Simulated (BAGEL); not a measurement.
# C3H7BO2 (SMILES CBOC(C)=O), step by step

We compute the energy (singlet C3H7BO2, HF/ANO-RCC-VDZP), then the energy (triplet C3H7BO2, CASSCF(4,4)/ANO-RCC-VDZP) of C3H7BO2. 

The calculation is run with BAGEL 1.2.2.

### 1 The molecule

The species is C3H7BO2 (13 atoms), meant as a singlet with charge 0. As SMILES, `CBOC(C)=O`. The coordinates come from a PBE0-D4/def2-TZVP relaxation. This is one conformer, not always the lowest.

Bond lengths: C1–B2 1.553 Å, B2–O3 1.376 Å, O3–C4 1.369 Å, C4–C5 1.494 Å, C4–O6 1.193 Å, C1–H7 1.091 Å, C1–H8 1.095 Å, C1–H9 1.097 Å, B2–H10 1.196 Å, C5–H11 1.087 Å, C5–H12 1.092 Å, C5–H13 1.092 Å. Some angles: C1–B2–O3 118.3°, B2–O3–C4 122.6°, O3–C4–C5 111.1°, O3–C4–O6 122.8°, C5–C4–O6 126.0°, C1–B2–H10 123.2°, O3–B2–H10 118.5°, B2–C1–H7 114.1°, B2–C1–H8 110.5°, B2–C1–H9 109.0°.

### 2 The energy at HF/ANO-RCC-VDZP (DKH2, density fitting with svp-jkfit) (run 1)

input.json

```json
{ "bagel" : [

{
  "title" : "molecule",
  "basis" : "ano-rcc-vdzp.json",
  "df_basis" : "svp-jkfit",
  "angstrom" : "true",
  "dkh" : "true",
  "finite_nucleus" : "true",
  "geometry" : [
    { "atom" : "C", "xyz" : [   -2.059100,   -1.347600,    0.172200 ] },
    { "atom" : "B", "xyz" : [   -1.211100,   -0.092700,   -0.173400 ] },
    { "atom" : "O", "xyz" : [    0.156900,   -0.174900,   -0.049100 ] },
    { "atom" : "C", "xyz" : [    0.998700,    0.809100,   -0.493800 ] },
    { "atom" : "C", "xyz" : [    2.271700,    0.821300,    0.287900 ] },
    { "atom" : "O", "xyz" : [    0.732800,    1.521000,   -1.412900 ] },
    { "atom" : "H", "xyz" : [   -1.472600,   -2.201600,    0.514500 ] },
    { "atom" : "H", "xyz" : [   -2.814500,   -1.104100,    0.926800 ] },
    { "atom" : "H", "xyz" : [   -2.629500,   -1.648100,   -0.715200 ] },
    { "atom" : "H", "xyz" : [   -1.691100,    0.949100,   -0.511900 ] },
    { "atom" : "H", "xyz" : [    2.940400,    1.584000,   -0.102500 ] },
    { "atom" : "H", "xyz" : [    2.743400,   -0.161700,    0.231100 ] },
    { "atom" : "H", "xyz" : [    2.054400,    1.011500,    1.341200 ] }
  ]
},
{ "title" : "hf" },
{ "title" : "print", "file" : "orbitals.molden", "orbitals" : "true" }

]}
```

The basis set ANO-RCC-VDZP is read from a file made from the Basis Set Exchange's data (not shown).

Run with:

```console
BAGEL_NUM_THREADS=1 BAGEL input.json > input.out
```

Log:

```text
* using 1 threads per process

  ===============================================================
  ===============================================================

  *** Geometry ***

  { "atom" : "C", "xyz" : [     -3.891135,     -2.546595,      0.325411 ] },
  { "atom" : "B", "xyz" : [     -2.288647,     -0.175178,     -0.327679 ] },
  { "atom" : "O", "xyz" : [      0.296498,     -0.330513,     -0.092786 ] },
  { "atom" : "C", "xyz" : [      1.887269,      1.528977,     -0.933147 ] },
  { "atom" : "C", "xyz" : [      4.292891,      1.552032,      0.544052 ] },
  { "atom" : "O", "xyz" : [      1.384791,      2.874273,     -2.669994 ] },
  { "atom" : "H", "xyz" : [     -2.782811,     -4.160421,      0.972264 ] },
  { "atom" : "H", "xyz" : [     -5.318634,     -2.086447,      1.751398 ] },
  { "atom" : "H", "xyz" : [     -4.969035,     -3.114458,     -1.351532 ] },
  { "atom" : "H", "xyz" : [     -3.195716,      1.793539,     -0.967351 ] },
  { "atom" : "H", "xyz" : [      5.556551,      2.993326,     -0.193697 ] },
  { "atom" : "H", "xyz" : [      5.184275,     -0.305569,      0.436716 ] },
  { "atom" : "H", "xyz" : [      3.882253,      1.911458,      2.534501 ] },

  Number of auxiliary basis functions:      580

  Since a DF basis is specified, we compute 2- and 3-index integrals:
    o Being stored without compression. Storage requirement is 0.066 GB

  Number of basis functions:      119
  Number of electrons      :       46

    * METHOD: MOLECULE                             1.17

  *** RHF ***

  === Nuclear Repulsion ===
   219.6678931770

      * DIIS with orbital gradients will be used.

  === RHF iteration (ano-rcc-vdzp.json) ===
      0       -291.60966528          0.02025007           0.14
      1       -291.89007223          0.01237633           0.14
      2       -292.00690993          0.00220009           0.14
      3       -292.01141327          0.00098260           0.15
      4       -292.01231443          0.00020748           0.15
      5       -292.01238421          0.00011619           0.15
      6       -292.01240560          0.00004416           0.14
      7       -292.01241297          0.00001124           0.16
      8       -292.01241331          0.00000311           0.14
      9       -292.01241333          0.00000149           0.14
     10       -292.01241333          0.00000038           0.14
     11       -292.01241333          0.00000016           0.15
     12       -292.01241333          0.00000005           0.15
     13       -292.01241333          0.00000002           0.15
     14       -292.01241333          0.00000001           0.15
     15       -292.01241333          0.00000000           0.16
    * SCF iteration converged.

    * Permanent dipole moment:
           (   -0.250323,     0.474736,    -0.854906) a.u.

    * METHOD: HF                                   4.03

    * METHOD: PRINT                                0.04

  ===============================================================
```

Wall time 5.4 s (1 thread of Arm Neoverse V1, shared host); peak memory 0.21 GiB.

### 3 The triplet: the energy at CASSCF(4,4)/ANO-RCC-VDZP (DKH2, density fitting with svp-jkfit, 2 states averaged) (run 2)

input.json: that of step 2 with these lines changed.

```diff
@@ -25,4 +25,20 @@
 },
-{ "title" : "hf" },
-{ "title" : "print", "file" : "orbitals.molden", "orbitals" : "true" }
+{
+  "title" : "hf"
+},
+{
+  "title" : "casscf",
+  "nstate" : 2,
+  "nact" : 4,
+  "nclosed" : 21,
+  "nspin" : 2,
+  "active" : [21, 23, 24, 31],
+  "maxiter" : 200,
+  "natocc" : "true"
+},
+{
+  "title" : "print",
+  "file" : "orbitals.molden",
+  "orbitals" : "true"
+}
```

The basis set ANO-RCC-VDZP is read from a file made from the Basis Set Exchange's data (not shown).

Run with:

```console
BAGEL_NUM_THREADS=1 BAGEL input.json > input.out
```

Log:

```text
* using 1 threads per process

  ===============================================================
  ===============================================================

  *** Geometry ***

  { "atom" : "C", "xyz" : [     -3.891135,     -2.546595,      0.325411 ] },
  { "atom" : "B", "xyz" : [     -2.288647,     -0.175178,     -0.327679 ] },
  { "atom" : "O", "xyz" : [      0.296498,     -0.330513,     -0.092786 ] },
  { "atom" : "C", "xyz" : [      1.887269,      1.528977,     -0.933147 ] },
  { "atom" : "C", "xyz" : [      4.292891,      1.552032,      0.544052 ] },
  { "atom" : "O", "xyz" : [      1.384791,      2.874273,     -2.669994 ] },
[... 5 lines of this table left out ...]
  { "atom" : "H", "xyz" : [      5.184275,     -0.305569,      0.436716 ] },
  { "atom" : "H", "xyz" : [      3.882253,      1.911458,      2.534501 ] },

  Number of auxiliary basis functions:      580

  Since a DF basis is specified, we compute 2- and 3-index integrals:
    o Being stored without compression. Storage requirement is 0.066 GB

  Number of basis functions:      119
  Number of electrons      :       46

    * METHOD: MOLECULE                             1.19

  *** RHF ***

  === Nuclear Repulsion ===
   219.6678931770

      * DIIS with orbital gradients will be used.

  === RHF iteration (ano-rcc-vdzp.json) ===
      0       -291.60966528          0.02025007           0.15
      1       -291.89007223          0.01237633           0.15
      2       -292.00690993          0.00220009           0.15
      3       -292.01141327          0.00098260           0.15
      4       -292.01231443          0.00020748           0.15
      5       -292.01238421          0.00011619           0.16
[... 8 lines of this table left out ...]
     14       -292.01241333          0.00000001           0.15
     15       -292.01241333          0.00000000           0.15
    * SCF iteration converged.

    * Permanent dipole moment:
           (   -0.250323,     0.474736,    -0.854906) a.u.

    * METHOD: HF                                   4.03

  ---------------------------
      CASSCF calculation
  ---------------------------

    ==== Active orbitals : =====
         Orbital 21
         Orbital 23
         Orbital 24
         Orbital 31
    ============================

    * nstate   :      2
    * nclosed  :     21
    * nact     :      4
    * nvirt    :     94
  === CASSCF iteration (ano-rcc-vdzp.json) ===

    * Using the second-order algorithm

      0  0      -291.62151053     1.56e-02      0.06
      0  1      -291.58096490     0.00e+00      0.06

      1  0      -291.69596540     2.03e-03      1.41
      1  1      -291.65185446     0.00e+00      1.41

[... 258 lines of this table left out ...]
     88  0      -291.84626277     8.49e-09      0.80
     88  1      -291.81399864     0.00e+00      0.80

    * Second-order optimization converged. *

     guess   0:   closed 1...                 open .11.
     guess   1:   closed .1..                 open 1.1.

  === FCI iteration ===

      0  0      -291.84205996     1.97e-02      0.00
      0  1      -291.80393813     3.40e-02      0.00

      1  0      -291.84612564     2.14e-03      0.00
      1  1      -291.81397453     1.24e-03      0.00

[... 15 lines of this table left out ...]
      7  0 *    -291.84626277     1.75e-15      0.00
      7  1 *    -291.81399864     1.79e-15      0.00

     * ci vector, state   0, <S^2> = 2.0000
       2aa.    -0.9984423912

     * ci vector, state   1, <S^2> = 2.0000
       a2a.    -0.9969818793
       a.a2    -0.0691579162

    * METHOD: CASSCF                              80.08

    * METHOD: PRINT                                0.04

  ===============================================================
```

Run time: 86 s. Hardware: 1 thread of Arm Neoverse V1, shared host; peak memory 0.22 GiB.

### 4 What came out

| quantity | value |
| --- | --- |
| run 1, HF/ANO-RCC-VDZP: total energy | -292.01241 Eh |
| run 1, HF/ANO-RCC-VDZP: dipole moment | 2.57 D |
| run 1, HF/ANO-RCC-VDZP: HOMO energy | -12.36 eV |
| run 1, HF/ANO-RCC-VDZP: LUMO energy | 2.19 eV |
| run 1, HF/ANO-RCC-VDZP: HOMO–LUMO gap | 14.54 eV |
| triplet: energy of the lowest of 2 roots | -291.84626 Eh |
| triplet: lowest excitation energy within this active space | 0.88 eV |
